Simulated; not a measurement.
# LiTi2O4: relaxing cell and atoms

Aim: for LiTi2O4, one run (relaxing cell and atoms).

Computed with an electronic-structure code (DFT PBE+D3(BJ), scalar-relativistic, plane waves, PAW, unless a step's input says otherwise).

## (1) The system as given

It takes space group Pmma (No. 51, orthorhombic). The conventional cell has a = 4.012 Å, b = 3.916 Å, c = 9.065 Å, α = 90.00°, β = 90.00°, γ = 90.00°. Ti (site symmetry mm2) is surrounded by 6 O at 1.92 to 2.07 Å. Ti (site symmetry mm2) has 6 O at 1.94 to 2.20 Å as nearest neighbours. Around O (site symmetry mm2) lie 3 Ti at 1.92 to 2.01 Å. Around O (site symmetry mm2) lie 3 Ti at 1.97 to 2.20 Å and 2 Li at 2.01 Å. Around O (site symmetry mm2) lie 3 Ti at 2.03 to 2.07 Å and 2 Li at 2.05 Å. Around O (site symmetry mm2) lie 3 Ti at 1.94 to 2.01 Å and 1 Li at 2.06 Å. Li (site symmetry mm2) is surrounded by 5 O at 2.01 to 2.06 Å.

Structure file:

```cif
data_structure
_symmetry_space_group_name_H-M 'P 1'
_symmetry_Int_Tables_number 1
_cell_length_a 4.0119
_cell_length_b 3.9163
_cell_length_c 9.0649
_cell_angle_alpha 90.000
_cell_angle_beta 90.000
_cell_angle_gamma 90.000
_cell_volume 142.43
loop_
_atom_site_label
_atom_site_type_symbol
_atom_site_fract_x
_atom_site_fract_y
_atom_site_fract_z
_atom_site_occupancy
Ti1 Ti 0.00000 0.25000 0.88231 1
Ti2 Ti 0.00000 0.75000 0.14512 1
Ti3 Ti 0.50000 0.75000 0.35488 1
Ti4 Ti 0.50000 0.25000 0.61769 1
O1 O 0.00000 0.25000 0.09437 1
O2 O 0.00000 0.75000 0.90217 1
O3 O 0.50000 0.75000 0.59783 1
O4 O 0.50000 0.25000 0.40563 1
O5 O 0.00000 0.25000 0.65355 1
O6 O 0.00000 0.75000 0.35934 1
O7 O 0.50000 0.75000 0.14067 1
O8 O 0.50000 0.25000 0.84645 1
Li1 Li 0.00000 0.75000 0.58679 1
Li2 Li 0.50000 0.75000 0.91321 1
```

## (2) Relaxing cell and atoms: LiTi2O4, no spin

input.yaml reads:

```yaml
crystal:
  lattice:
    - [4.011887, 0.0, 0.0]
    - [0.0, 3.916338, 0.0]
    - [0.0, 0.0, 9.064943]
  atoms:
    - { symbol: Ti, position: [0.0, 0.25, 0.882312] }
    - { symbol: Ti, position: [0.0, 0.75, 0.14512] }
    - { symbol: Ti, position: [0.5, 0.75, 0.35488] }
    - { symbol: Ti, position: [0.5, 0.25, 0.617688] }
    - { symbol: O, position: [0.0, 0.25, 0.094368] }
    - { symbol: O, position: [0.0, 0.75, 0.90217] }
    - { symbol: O, position: [0.5, 0.75, 0.59783] }
    - { symbol: O, position: [0.5, 0.25, 0.405632] }
    - { symbol: O, position: [0.0, 0.25, 0.653548] }
    - { symbol: O, position: [0.0, 0.75, 0.359335] }
    - { symbol: O, position: [0.5, 0.75, 0.140665] }
    - { symbol: O, position: [0.5, 0.25, 0.846452] }
    - { symbol: Li, position: [0.0, 0.75, 0.586789] }
    - { symbol: Li, position: [0.5, 0.75, 0.913211] }
scf:
  occupations: { method: gaussian, width: 0.05 }
output:
  forces: true
  stress: true
  eigenvalues: true
  write_density: true
  write_potential: true
  elf: true
  volumetric_format: npy
kpoints:
  mp_grid: { grid: [8, 10, 4] }
hamiltonian:
  xc: pbe
  dispersion: d3bj
relax:
  f_tol: 0.01
  adjacent_minimum: "off"
  cell: { stress_tol: 0.05 }
```

Launch:

```sh
dft run input.yaml --threads 4 --pin off --max-ram 12288MiB --backend cpu --events-out ev --progress --plain --runs-dir out
```

What it wrote:

```text
Warning: RAYON_NUM_THREADS=4 ignored (pool sized by the plan → 4); use --threads N
Engine: dft, x86_64-unknown-linux-gnu
Pseudopotentials: kind: paw
Pseudopotential: Ti, paw, valence charge 12, recommended cutoff 420 eV (normal), Ti.paw
Pseudopotential: O, paw, valence charge 6, recommended cutoff 420 eV (normal), O.paw
Pseudopotential: Li, paw, valence charge 3, recommended cutoff 420 eV (normal), Li.paw
Functional definition: PBE
  parameter kappa = 0.804
  parameter beta = 0.06672455060314922
  exchange = pbe_x(kappa = kappa, mu = beta*pi^2/3)
  correlation = pbe_c(beta = beta)
Crystal: 14 atoms, lattice volume = 142.428 Å³
Basis set: ecut = 420 eV, 2783 PW (Γ), exchange–correlation on 54×54×128 points (8 copies of the dense FFT grid, shifted against one another)
Bands: 65, of which v1, the nominal top of the filled ones, is band 51 counted from 1 (50 counted from 0)
Symmetry: 8 space group operations
Space group: Pmma (ITA 51), of the structure as read, at distance tolerance 5.2e-5 Å
k-points: 90 of 320
Non-local potential: Ti, projectors of the file, l = 0: 3, l = 1: 2, l = 2: 3, l = 3: 1
Non-local potential: O, projectors of the file, l = 0: 2, l = 1: 2, l = 2: 1
Non-local potential: Li, projectors of the file, l = 0: 3, l = 1: 2, l = 2: 1
PAW form: soft (Blöchl's): semilocal exchange-correlation on the pseudo side does not see the compensation charge
PAW one-centre angular grid: Ti, 590 points (default); XC on 64 Gauss nodes
PAW one-centre angular grid: O, 110 points (default); XC on 64 Gauss nodes
PAW one-centre angular grid: Li, 110 points (default); XC on 64 Gauss nodes
Initial density: superposition of atomic densities (neutral atoms: chi_scale 0, normalization atom), corrected by the library's trained network
Initial wavefunctions: pseudopotential atomic-orbital guess
Functional: x = pbe(κ = 0.804, μ = 0.2195149727645171), c = pbe(β = 0.06672455060314922)
SCF iter   1: F=—  HF=-14970.891254 eV  |F-HF|=—  |Δ(HF+E_count)|=         —  Δρ=1.33e-2  dr2=2.04e-1  ethr=1.77e-3  ⟨swp⟩=5.8  Hψ=22347  notcnv=0  defer=9
preconditioner: auto → LDOS  [metal: Δε(μ)=0.010 eV  Ē_g=10.016 eV  σ=0.050 eV  W_gap=0.11  n_scr=38 (ndim 8)  ℏωp=25.3 eV  f_vac=0.040  D(μ)=5.60/eV (n_scr^D=54)  β→1.0]
SCF iter   2: F=—  HF=-14970.859561 eV  |F-HF|=—  |Δ(HF+E_count)|=   3.17e-2  Δρ=6.16e-3  dr2=7.23e-2  ethr=2.00e-4  ⟨swp⟩=2.0  Hψ=11528  notcnv=0  defer=532
SCF iter   3: F=—  HF=-14970.851037 eV  |F-HF|=—  |Δ(HF+E_count)|=   8.52e-3  Δρ=1.70e-3  dr2=5.25e-3  ethr=7.09e-5  ⟨swp⟩=2.5  Hψ=9050  notcnv=0  defer=532
SCF iter   4: F=—  HF=-14970.850627 eV  |F-HF|=—  |Δ(HF+E_count)|=   4.10e-4  Δρ=6.59e-4  dr2=6.89e-4  ethr=5.15e-6  ⟨swp⟩=2.0  Hψ=7282  notcnv=0  defer=532
SCF iter   5: F=—  HF=-14970.850581 eV  |F-HF|=—  |Δ(HF+E_count)|=   4.62e-5  Δρ=2.77e-4  dr2=9.67e-5  ethr=6.76e-7  ⟨swp⟩=2.0  Hψ=7577  notcnv=0  defer=532
SCF iter   6: F=—  HF=-14970.850240 eV  |F-HF|=—  |Δ(HF+E_count)|=   3.41e-4  Δρ=6.04e-5  dr2=3.57e-6  ethr=9.48e-8  ⟨swp⟩=2.0  Hψ=8097  notcnv=0  defer=532
SCF iter   7: F=—  HF=-14970.850240 eV  |F-HF|=—  |Δ(HF+E_count)|=   5.87e-7  Δρ=2.33e-5  dr2=6.05e-7  ethr=3.50e-9  ⟨swp⟩=2.0  Hψ=8261  notcnv=0  defer=532
SCF iter   8: F=—  HF=-14970.850240 eV  |F-HF|=—  |Δ(HF+E_count)|=   6.55e-8  Δρ=6.92e-6  dr2=1.10e-7  ethr=5.93e-10  ⟨swp⟩=2.0  Hψ=7778  notcnv=0  defer=532
SCF iter   9: F=-14970.850240 eV  HF=-14970.850240 eV  |F-HF|=1.60e-8  |Δ(HF+E_count)|=   1.49e-9  Δρ=2.75e-6  dr2=1.94e-8  ethr=9.80e-11  ⟨swp⟩=12.4  Hψ=34488  notcnv=0
SCF 1 converged in 9 iterations: F = -14970.850240 eV  dr2 = 1.94e-8
relax step   1: F+E_penalty+E_count = -14970.85024016 eV  Δ(F+E_penalty+E_count) = +0.000e0 eV  max|allowed force component| = 9.410e-2 eV/Å  Δτ_max = 0.0000 Å  P = -4.259 GPa  Ω = 142.428 Å³  (9 SCF iters, dr2 threshold 1.00e-7 eV, accepted)
[... from here on, the SCF cycles and remarks between the steps are left out ...]
relax step   2: F+E_penalty+E_count = -14970.90780595 eV  Δ(F+E_penalty+E_count) = -5.757e-2 eV  max|allowed force component| = 8.449e-2 eV/Å  Δτ_max = 0.0149 Å  P = -1.415 GPa  Ω = 139.932 Å³  energy of the carried Pulay correction = +1.031e-2 eV  (6 SCF iters, dr2 threshold 1.40e-6 eV, accepted)
relax step   3: F+E_penalty+E_count = -14970.92348696 eV  Δ(F+E_penalty+E_count) = -1.568e-2 eV  max|allowed force component| = 3.635e-2 eV/Å  Δτ_max = 0.0161 Å  P = +0.168 GPa  Ω = 138.409 Å³  energy of the carried Pulay correction = +1.669e-2 eV  (6 SCF iters, dr2 threshold 1.40e-6 eV, accepted)
relax step   4: F+E_penalty+E_count = -14970.92389421 eV  Δ(F+E_penalty+E_count) = -4.072e-4 eV  max|allowed force component| = 2.334e-2 eV/Å  Δτ_max = 0.0035 Å  P = +0.059 GPa  Ω = 138.396 Å³  energy of the carried Pulay correction = +1.675e-2 eV  (5 SCF iters, dr2 threshold 1.33e-7 eV, accepted)
relax step   5: F+E_penalty+E_count = -14970.92389702 eV  Δ(F+E_penalty+E_count) = -2.815e-6 eV  max|allowed force component| = 7.712e-3 eV/Å  Δτ_max = 0.0018 Å  P = -0.003 GPa  Ω = 138.413 Å³  energy of the carried Pulay correction = +1.667e-2 eV  (6 SCF iters, dr2 threshold 3.41e-8 eV, accepted)
relax step   6: F+E_penalty+E_count = -14970.90983201 eV  Δ(F+E_penalty+E_count) = +1.407e-2 eV  max|allowed force component| = 7.825e-3 eV/Å  Δτ_max = 0.0000 Å  P = -0.191 GPa  Ω = 138.413 Å³  stress off target by 2.31e-1 GPa  SCF on the basis re-selected at this cell (its energy is not comparable with the rows above)  (7 SCF iters)
relax step   7: F+E_penalty+E_count = -14970.91071193 eV  Δ(F+E_penalty+E_count) = -8.799e-4 eV  max|allowed force component| = 4.709e-3 eV/Å  Δτ_max = 0.0021 Å  P = -0.005 GPa  Ω = 138.236 Å³  energy of the carried Pulay correction = +7.434e-4 eV  (5 SCF iters, dr2 threshold 1.33e-7 eV, accepted)
relax step   8: F+E_penalty+E_count = -14970.90997419 eV  Δ(F+E_penalty+E_count) = +7.377e-4 eV  max|allowed force component| = 4.785e-3 eV/Å  Δτ_max = 0.0000 Å  P = -0.011 GPa  Ω = 138.236 Å³  stress off target by 2.03e-2 GPa  SCF on the basis re-selected at this cell (its energy is not comparable with the rows above)  (7 SCF iters)
basis re-selected at this cell: Δ(F+E_penalty+E_count) = +7.377e-4 eV, ΔP = -0.005 GPa vs the last step (what re-selecting the basis moved, of the pressure what is left beyond the Pulay correction that the steps carried, after the strain that the cell walked since its last selection, with what the two solves' SCF thresholds leave and, on support functions, any second-order correction that the steps lacked; it is no measure of the basis error at this ecutwfc). This SCF's stress stands 2.03e-2 GPa from its target on what of the cell is left free (relax.cell.stress_tol is 5.00e-2 GPa) and its largest allowed force component is 4.79e-3 eV/Å (relax.f_tol is 1.00e-2 eV/Å): within both
SCF converged after 7 iterations
Free energy (F): -14970.909974 eV
Harris-Foulkes:  -14970.909974 eV  (|F-HF|=2.00e-11)
Internal energy: -14970.900797 eV  (E = F + TS)
E sigma→0 (E₀):  -14970.905386 eV
Entropy (-TS):   -0.009177 eV (-0.655 meV/atom)
Fermi energy:    11.310067 eV
--- Per-component energies (eV) ---
  E_band       = -914.565301
  E_kinetic    = 2548.916273
  E_local      = -6657.312891  (includes V_loc(G=0)·N_el)
  E_nonlocal   = 335.726631
  E_hartree    = 2561.684802
  E_xc         = -1010.513339
  E_vxc        = -1280.688522  (∫ρ·V_xc dr)
  E_paw        = -5491.319292  (= ΣΔE_a)
  E_vpaw       = -984.596918  (= ΣTr[D̂ρ^β])
  E_aug_tail   = 0.020564  (compensation charges beyond the density's cutoff)
  E_ewald      = -7254.345833
  E_disp       = -3.757711  (pairwise vdW)
  E_smearing   = -0.009177  (= −TS)
  E_closure    = 0.000000  (closes the sum)
  Σ components = -14970.909974   (vs F -14970.909974, Δ=0.00e0)
--- Forces (eV/Å), atoms counted from 1 ---
  atom   1  Ti     0.00000000     0.00000000     0.00399836
  atom   2  Ti    -0.00000000     0.00000000    -0.00368528
  atom   3  Ti     0.00000000    -0.00000000     0.00368528
  atom   4  Ti    -0.00000000     0.00000000    -0.00399836
  atom   5  O      0.00000000    -0.00000000    -0.00136298
  atom   6  O     -0.00000000     0.00000000     0.00194880
  atom   7  O      0.00000000    -0.00000000    -0.00194880
  atom   8  O     -0.00000000     0.00000000     0.00136298
  atom   9  O      0.00000000    -0.00000000     0.00047118
  atom  10  O     -0.00000000    -0.00000000    -0.00323454
  atom  11  O      0.00000000     0.00000000     0.00323454
  atom  12  O     -0.00000000     0.00000000    -0.00047118
  atom  13  Li     0.00000000     0.00000000     0.00478510
  atom  14  Li    -0.00000000    -0.00000000    -0.00478510
  max |Σ_I F_I| component: 0.00e0 eV/Å
--- Stress (GPa, compression-positive) ---
       -0.016777       0.000000       0.000000
        0.000000       0.004350       0.000000
        0.000000       0.000000      -0.020348
  P = ⅓ Tr σ = -0.0109 GPa (-0.109 kbar)
--- Band table (eV; the first three rows and the last of 90) ---
  k-point 0: bands = ["-47.5462", "-47.5225", "-47.0325", "-46.9381", "-34.5750", "-34.5733", "-24.0368", "-23.8931", "-23.8015", "-23.8014", "-23.7792", "-23.7171", "-23.4570", "-23.4098", "-23.3885", "-23.3223", "-23.1463", "-22.9966", "-9.3376", "-8.7615", "-8.5635", "-8.3526", "-8.3412", "-8.2891", "-7.9059", "-7.8854", "4.4249", "4.5972", "4.7159", "4.7567", "4.7967", "4.8807", "5.2119", "5.4966", "5.5615", "5.6727", "6.0756", "6.4118", "6.4500", "6.5484", "6.7264", "6.8269", "6.8792", "7.2087", "7.5087", "7.5473", "7.6549", "7.6695", "7.8030", "7.8678", "10.4506", "10.5294", "10.9437", "11.0147", "11.5559", "11.8157", "11.9162", "11.9738", "12.2849", "12.3929", "13.0310", "13.1395", "13.1459", "13.1753", "13.4949"]
[... 3 lines left out ...]
--- Relaxed structure (6 steps of the walk, 6 accepted, 2 SCFs on fresh bases) ---
  F+E_penalty+E_count = -14970.90997419 eV   max|allowed force component| = 4.785e-3 eV/Å   (the final SCF, on the basis selected at the relaxed cell)
  cell:  # Å, volume = 138.2357 Å³
    - [3.9838607660596774, -2.5984290894416848e-33, 5.895012613946884e-34]
    - [-2.6978985409890762e-33, 3.8968757379879997, -6.138255149720022e-34]
    - [1.3319904905025866e-33, -1.4207898565360923e-33, 8.904292901386965]
  atoms:
    - { symbol: Ti, position: [7.247316825075542e-34, 0.25, 0.8828512447641287] }
    - { symbol: Ti, position: [-7.2715607185706264e-34, 0.7500000000000001, 0.14558987815855537] }
    - { symbol: Ti, position: [0.5, 0.7500000000000001, 0.3544101218414447] }
    - { symbol: Ti, position: [0.5, 0.25, 0.6171487552358713] }
    - { symbol: O, position: [4.53762640846996e-34, 0.25, 0.09713662651950773] }
    - { symbol: O, position: [1.2898822892689945e-35, 0.7500000000000001, 0.8983123777505942] }
    - { symbol: O, position: [0.5, 0.7500000000000001, 0.6016876222494061] }
    - { symbol: O, position: [0.5, 0.25, 0.4028633734804924] }
    - { symbol: O, position: [9.1675403452168e-34, 0.25, 0.651566898109738] }
    - { symbol: O, position: [-9.05958134987403e-34, 0.7500000000000001, 0.3629855589511312] }
    - { symbol: O, position: [0.5, 0.7500000000000001, 0.13701444104886892] }
    - { symbol: O, position: [0.5, 0.25, 0.8484331018902621] }
    - { symbol: Li, position: [-4.371535646404169e-34, 0.7500000000000001, 0.5896412642181879] }
    - { symbol: Li, position: [0.5, 0.7500000000000001, 0.9103587357818125] }
```

It took 1.9 min on 4 threads of Intel Xeon Platinum 8488C (Sapphire Rapids), shared host; peak memory 1.1 GiB.

Step by step:

| step | E - E(step 1) (eV/cell) | largest force component (eV/Å) | pressure (GPa) | volume (Å³) |
| --- | --- | --- | --- | --- |
| 1 | 0.0000 | 0.0941 | -4.26 | 142.43 |
| 2 | -0.0576 | 0.0845 | -1.42 | 139.93 |
| 3 | -0.0732 | 0.0363 | 0.17 | 138.41 |
| 4 | -0.0737 | 0.0233 | 0.06 | 138.40 |
| 5 | -0.0737 | 0.0077 | 0.00 | 138.41 |
| 6 | -0.0596 | 0.0078 | -0.19 | 138.41 |
| 7 | -0.0605 | 0.0047 | -0.01 | 138.24 |
| 8 | -0.0597 | 0.0048 | -0.01 | 138.24 |

Step 1 is the start. Steps 6, 8 each repeat the geometry before them on a plane-wave basis chosen anew, so the energy can jump there without any move.

|  | before | after | change |
| --- | --- | --- | --- |
| a (Å) | 4.012 | 3.984 | -0.7 % |
| b (Å) | 3.916 | 3.897 | -0.5 % |
| c (Å) | 9.065 | 8.904 | -1.8 % |
| volume (Å³/atom) | 10.17 | 9.87 | -2.9 % |
| shortest distance (Å) | 1.922 | 1.908 | -0.7 % |
| space group (0.01 Å) | Pmma | Pmma | same |

Forces and stress were held to the start's 8 operations: a distortion of lower symmetry was not tested.

Density in the ac plane at y = 0.750 (fractional), which holds Ti and O and Li.

Ten even steps from ' ' (0.03 e/Å³) to '@' (10.03 e/Å³):
```
--..      --      ..
##==    ::%%::    ==
--::              ::
                    
                    
                    
        ::--::      
%%::    ==##==    ::
--      ..--..      
                    
                    
++::    ==##==    ::
##==  ..##@@##..  ==
::..    --++--    ..
                    
++--    ..::..    --
@@##..  ==##==  ..##
**==    ::++::    ==
                    
                    
```
Columns run along a and rows up along c, over one cell in 10 and 20 even steps from the bottom left corner. Atoms in the plane (fractional): Ti at (1.00, 0.15), Ti at (0.50, 0.35), O at (0.00, 0.90), O at (0.50, 0.60), O at (1.00, 0.36), O at (0.50, 0.14), Li at (1.00, 0.59), Li at (0.50, 0.91).

ELF in the same plane.

Values, 12 rows by 6 columns:
```
0.36 0.81 0.07 0.93 0.07 0.81
0.80 0.72 0.05 0.17 0.05 0.72
0.18 0.05 0.06 0.19 0.06 0.05
0.06 0.05 0.73 0.82 0.73 0.05
0.94 0.08 0.81 0.37 0.81 0.08
0.12 0.08 0.29 0.52 0.29 0.08
0.78 0.71 0.35 0.63 0.35 0.71
0.51 0.71 0.48 0.06 0.48 0.71
0.22 0.19 0.19 0.22 0.19 0.19
0.12 0.48 0.71 0.50 0.71 0.48
0.64 0.36 0.71 0.80 0.71 0.36
0.55 0.28 0.06 0.06 0.06 0.28
```
Columns run along a and rows up along c, over one cell in 6 and 12 even steps from the bottom left corner. Atoms in the plane (fractional): Ti at (1.00, 0.15), Ti at (0.50, 0.35), O at (0.00, 0.90), O at (0.50, 0.60), O at (1.00, 0.36), O at (0.50, 0.14), Li at (1.00, 0.59), Li at (0.50, 0.91).

Both are smooth PAW fields of the valence electrons: close to the nuclei they are not physical.

Outside the cores ELF peaks at 0.85 in the shell around O, 0.6 Å from O; 0.84 beside O, off the lines to its neighbours, 0.6 Å from O; 0.83 on the O–Ti line, 0.6 Å from O.

## (3) Results

| step | volume (Å³/atom) | pressure (GPa) | energy (eV) | gap on the mesh (eV) | time |
| --- | --- | --- | --- | --- | --- |
| 2 | 9.87 | 0.0 | -14970.905 | 0.00 | 1.9 min |

```
            quantity                                                                      value
relaxed cell, step 2  a = 3.984 Å, b = 3.897 Å, c = 8.904 Å, α = 90.00°, β = 90.00°, γ = 90.00°
```

What this shows: Spin polarisation was off, and a magnetic state may lie lower.
